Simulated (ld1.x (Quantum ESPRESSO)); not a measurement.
**A TM potential for Cm, from input to tests**

Aim: build the potential from the settings below, then test how well it stands in for the atom: other configurations, scattering, ghost states and the plane-wave cutoff that it needs.

The numbers are computed with ld1.x (Quantum ESPRESSO) 7.5 (LDA (PW92), scalar-relativistic, spin-unpolarised reference atom).

**1. Starting point**

Typed settings, in words:

| Property | Result |
| --- | --- |
| element | curium (Cm, Z = 96) |
| type | norm-conserving Troullier–Martins (Kleinman–Bylander form) |
| frozen core | [Rn] |
| valence charge | 10 |
| reference configuration | 5f7 6d1 7s2 7p0 |
| partial waves | 7s (bound): rc 2.55 bohr; 7p (bound, empty): rc 4.00 bohr; 6d (bound): rc 2.40 bohr; 5f (bound): rc 1.15 bohr |
| local potential | all-electron potential smoothed inside 2.65 bohr (lloc = -2) |
| core correction | a·sin(br)/r model core inside 1.05 bohr |

The outer shells as boxes (Hund's rule for the drawing; the calculation is spin-unpolarised):

```
[Rn] core
5f [↑ ][↑ ][↑ ][↑ ][↑ ][↑ ][↑ ]
6d [↑ ][  ][  ][  ][  ]
7s [↑↓]
7p [  ][  ][  ]
```

The nodes and maxima of the atom's own shells, from an earlier all-electron run, set the scale for the radii.

All-electron outer shells of the reference configuration (LDA (PW92), scalar-relativistic, ld1.x):

```csv
shell,level (eV),outermost node (bohr),outermost maximum (bohr)
6s,-56.28,0.71,1.23
6p,-26.10,0.82,1.49
5f,-6.92,0.40,0.91
7s,-4.70,1.60,3.23
6d,-2.18,0.98,2.25
7p,-1.18,2.06,4.76
```

**2. The generation run**

Input file Cm.in:

```
 &input
   title='Cm', zed=96., rel=1, dft='PW', iswitch=3,
   config='[Rn] 5f7 6d1 7s2 7p0',
   nld=4, rlderiv=4.35, eminld=-3.0, emaxld=5.0, deld=0.02
 /
 &inputp
   pseudotype=2, tm=.true., lloc=-2, rcloc=2.65,
   nlcc=.true., rcore=1.05,
   file_pseudopw='Cm.UPF', file_wfcaegen='ae.wfc', file_wfcncgen='nc.wfc', file_beta='beta', file_chi='chi'
 /
4
7S  1  0   2.00   0.00  2.55  2.55  0.0
7P  2  1   0.00   0.00  4.00  4.00  0.0
6D  3  2   1.00   0.00  2.40  2.40  0.0
5F  4  3   7.00   0.00  1.15  1.15  0.0
 &test
   configts(1)='5f7 6d1 7s2 7p0'
 /
```

Run with:

```bash
$ ld1.x < Cm.in > Cm.out
```

The output, Cm.out (without the banner and most projector matrices):

```text
     Program LD1 v.7.5
     --------------------------- All-electron run ----------------------------

     Cm
     scalar relativistic calculation

     atomic number is 96.00
     dft =PW   lsd =0 sic =0 latt =0  beta=0.20 tr2=1.0E-14
     Exchange-correlation= PW
                           (   1   4   0   0   0   0   0)
     mesh =1295 r(mesh) = 100.54967 a.u. xmin = -7.00 dx = 0.01250
     1 Ry =  13.60569312 eV, c = 137.03599908

     n l     nl                  e(Ry)          e(Ha)          e(eV)
     1 0     1S 1( 2.00)     -9473.3303     -4736.6652   -128891.2250
     2 0     2S 1( 2.00)     -1800.9668      -900.4834    -24503.4014
     2 1     2P 1( 6.00)     -1471.4554      -735.7277    -20020.1701
     3 0     3S 1( 2.00)      -461.1002      -230.5501     -6273.5884
     3 1     3P 1( 6.00)      -370.6570      -185.3285     -5043.0459
     4 0     4S 1( 2.00)      -120.5525       -60.2762     -1640.1999
     4 1     4P 1( 6.00)       -91.0857       -45.5428     -1239.2836
     3 2     3D 1(10.00)      -297.6767      -148.8384     -4050.0984
     5 0     5S 1( 2.00)       -27.5223       -13.7612      -374.4603
     5 1     5P 1( 6.00)       -18.1851        -9.0925      -247.4207
     4 2     4D 1(10.00)       -63.3564       -31.6782      -862.0084
     6 0     6S 1( 2.00)        -4.1367        -2.0683       -56.2826
     5 2     5D 1(10.00)        -8.8955        -4.4477      -121.0291
     4 3     4F 1(14.00)       -34.5922       -17.2961      -470.6504
     6 1     6P 1( 6.00)        -1.9186        -0.9593       -26.1036
     5 3     5F 1( 7.00)        -0.5088        -0.2544        -6.9222
     6 2     6D 1( 1.00)        -0.1600        -0.0800        -2.1767
     7 0     7S 1( 2.00)        -0.3458        -0.1729        -4.7047
     7 1     7P 1( 0.00)        -0.0868        -0.0434        -1.1813

     final scf error:  3.1E-15 reached in  37 iterations

     Etot =  -62420.739493 Ry,  -31210.369746 Ha, -849277.426047 eV

     Ekin =   74968.226537 Ry,   37484.113269 Ha, 1019994.684240 eV
     Encl = -159461.750603 Ry,  -79730.875301 Ha,-2169587.643554 eV
     Eh   =   23062.558581 Ry,   11531.279291 Ha,  313782.094689 eV
     Exc  =    -989.774009 Ry,    -494.887004 Ha,  -13466.561421 eV

     normalization and overlap integrals

     s(1S/1S) =  1.000000  <r> =   0.0128  <r2> =    0.0002  r(max) =   0.0075
     s(2S/2S) =  1.000000  <r> =   0.0537  <r2> =    0.0034  r(max) =   0.0450
     s(2P/2P) =  1.000000  <r> =   0.0507  <r2> =    0.0032  r(max) =   0.0392
     s(3S/3S) =  1.000000  <r> =   0.1386  <r2> =    0.0220  r(max) =   0.1285
     s(3P/3P) =  1.000000  <r> =   0.1439  <r2> =    0.0241  r(max) =   0.1318
     s(4S/4S) =  1.000000  <r> =   0.2988  <r2> =    0.1007  r(max) =   0.2860
     s(4P/4P) =  1.000000  <r> =   0.3240  <r2> =    0.1191  r(max) =   0.3082
     s(3D/3D) =  1.000000  <r> =   0.1312  <r2> =    0.0201  r(max) =   0.1079
     s(5S/5S) =  1.000000  <r> =   0.6123  <r2> =    0.4191  r(max) =   0.5831
     s(5P/5P) =  1.000000  <r> =   0.6921  <r2> =    0.5376  r(max) =   0.6526
     s(4D/4D) =  1.000000  <r> =   0.3353  <r2> =    0.1292  r(max) =   0.3082
     s(6S/6S) =  1.000000  <r> =   1.3421  <r2> =    2.0130  r(max) =   1.2345
     s(5D/5D) =  1.000000  <r> =   0.8044  <r2> =    0.7346  r(max) =   0.7303
     s(4F/4F) =  1.000000  <r> =   0.3276  <r2> =    0.1250  r(max) =   0.2653
     s(6P/6P) =  1.000000  <r> =   1.6827  <r2> =    3.1942  r(max) =   1.4891
     s(5F/5F) =  1.000000  <r> =   1.2317  <r2> =    1.8800  r(max) =   0.9145
     s(6D/6D) =  1.000000  <r> =   3.1701  <r2> =   12.2592  r(max) =   2.2494
     s(7S/7S) =  1.000000  <r> =   3.7917  <r2> =   16.2983  r(max) =   3.2322
     s(7P/7P) =  1.000000  <r> =   5.8304  <r2> =   39.1673  r(max) =   4.7619

     ------------------------ End of All-electron run ------------------------

     --------------------- Generating NC pseudopotential ---------------------

      Generating local potential from pseudized AE potential:
      Matching radius rcloc =   2.6500
      Enforcing V''(0)=0 (lloc=-2)

      Local pseudo, rcloc= 2.680 Estimated cut-off energy=     4.55 Ry

      Computing core charge for nlcc:

       r > 1.06 : true rho core
       r < 1.06 : rho core = a sin(br)/r    a=  21.93  b=   2.33

      Integrated core pseudo-charge :  19.36

      Wfc   7S  rcut= 2.549  Using Troullier-Martins method

      Wfc   7P  rcut= 3.997  Using Troullier-Martins method

      Wfc   6D  rcut= 2.425  Using Troullier-Martins method

      Wfc   5F  rcut= 1.145  Using Troullier-Martins method

     ------------------- End of pseudopotential generation -------------------

     [... the all-electron block is printed once more ...]


     Computing logarithmic derivative in   4.33587
     Computing logarithmic derivative in   4.33587
     Computing the partial wave expansion
     R is outside the sphere for l=    0 j= 0.00
     R is outside the sphere for l=    1 j= 0.00
     R is outside the sphere for l=    2 j= 0.00
     R is outside the sphere for l=    3 j= 0.00

     ---------------------- Testing the pseudopotential ----------------------

     Cm
     scalar relativistic calculation

     atomic number is 96.00   valence charge is 10.00
     dft =PW   lsd =0 sic =0 latt =0  beta=0.20 tr2=1.0E-14
     mesh =1295 r(mesh) = 100.54967 xmin = -7.00 dx = 0.01250

     n l     nl             e AE (Ry)        e PS (Ry)    De AE-PS (Ry)
     4 3     5F   1( 7.00)       -0.50877       -0.50866       -0.00011
     3 2     6D   1( 1.00)       -0.15998       -0.15998       -0.00000
     1 0     7S   1( 2.00)       -0.34579       -0.34579       -0.00000
     2 1     7P   1( 0.00)       -0.08682       -0.08682       -0.00000

     eps = 4.4E-15  iter =  6

     Etot =  -62420.739493 Ry,  -31210.369746 Ha, -849277.426047 eV
     Etotps =   -86.606513 Ry,     -43.303256 Ha,   -1178.341632 eV

     Ekin =     108.564043 Ry,      54.282021 Ha,    1477.089048 eV
     Encl =    -110.861836 Ry,     -55.430918 Ha,   -1508.352119 eV
     Ehrt =      52.029269 Ry,      26.014634 Ha,     707.894263 eV
     Ecxc =     -47.294150 Ry,     -23.647075 Ha,    -643.469691 eV
     (Ecc =     -31.135593 Ry,     -15.567797 Ha,    -423.621327 eV)
     Epseu=     -89.043838 Ry,     -44.521919 Ha,   -1211.503133 eV

     ---------------------- End of pseudopotential test ----------------------
```

Run time: 3.3 s. Hardware: 1 thread of Neoverse-V1, shared host. (Generation and the later configuration tests together.)

All-electron and pseudo partial waves u(r) = r·R(r), from the program's wave files:

```csv
r (bohr),6d AE,6d PS,7s AE,7s PS
0.200,0.1238,0.0022,-0.1047,0.0398
0.400,-0.0250,0.0169,0.1170,0.0761
0.600,-0.2521,0.0538,0.1164,0.1059
0.800,-0.1783,0.1167,-0.1274,0.1280
1.000,0.0227,0.2028,-0.2685,0.1437
1.200,0.2227,0.3026,-0.2565,0.1573
1.400,0.3781,0.4021,-0.1482,0.1745
1.600,0.4844,0.4873,-0.0013,0.2024
1.800,0.5497,0.5486,0.1474,0.2472
2.000,0.5842,0.5837,0.2790,0.3122
2.200,0.5968,0.5968,0.3860,0.3913
2.400,0.5943,0.5943,0.4674,0.4675
2.600,0.5819,0.5819,0.5250,0.5250
2.800,0.5629,0.5629,0.5622,0.5622
3.000,0.5400,0.5400,0.5825,0.5825
3.200,0.5147,0.5147,0.5890,0.5890
3.400,0.4883,0.4883,0.5848,0.5848
3.600,0.4615,0.4615,0.5723,0.5723
3.800,0.4348,0.4348,0.5536,0.5536
4.000,0.4086,0.4086,0.5304,0.5304
4.200,0.3831,0.3831,0.5041,0.5041
4.400,0.3585,0.3585,0.4759,0.4759
4.600,0.3350,0.3350,0.4467,0.4467
4.800,0.3125,0.3125,0.4171,0.4171
5.000,0.2911,0.2911,0.3878,0.3878
5.200,0.2708,0.2708,0.3591,0.3591
```

(Part 1 of 2 ends here.)
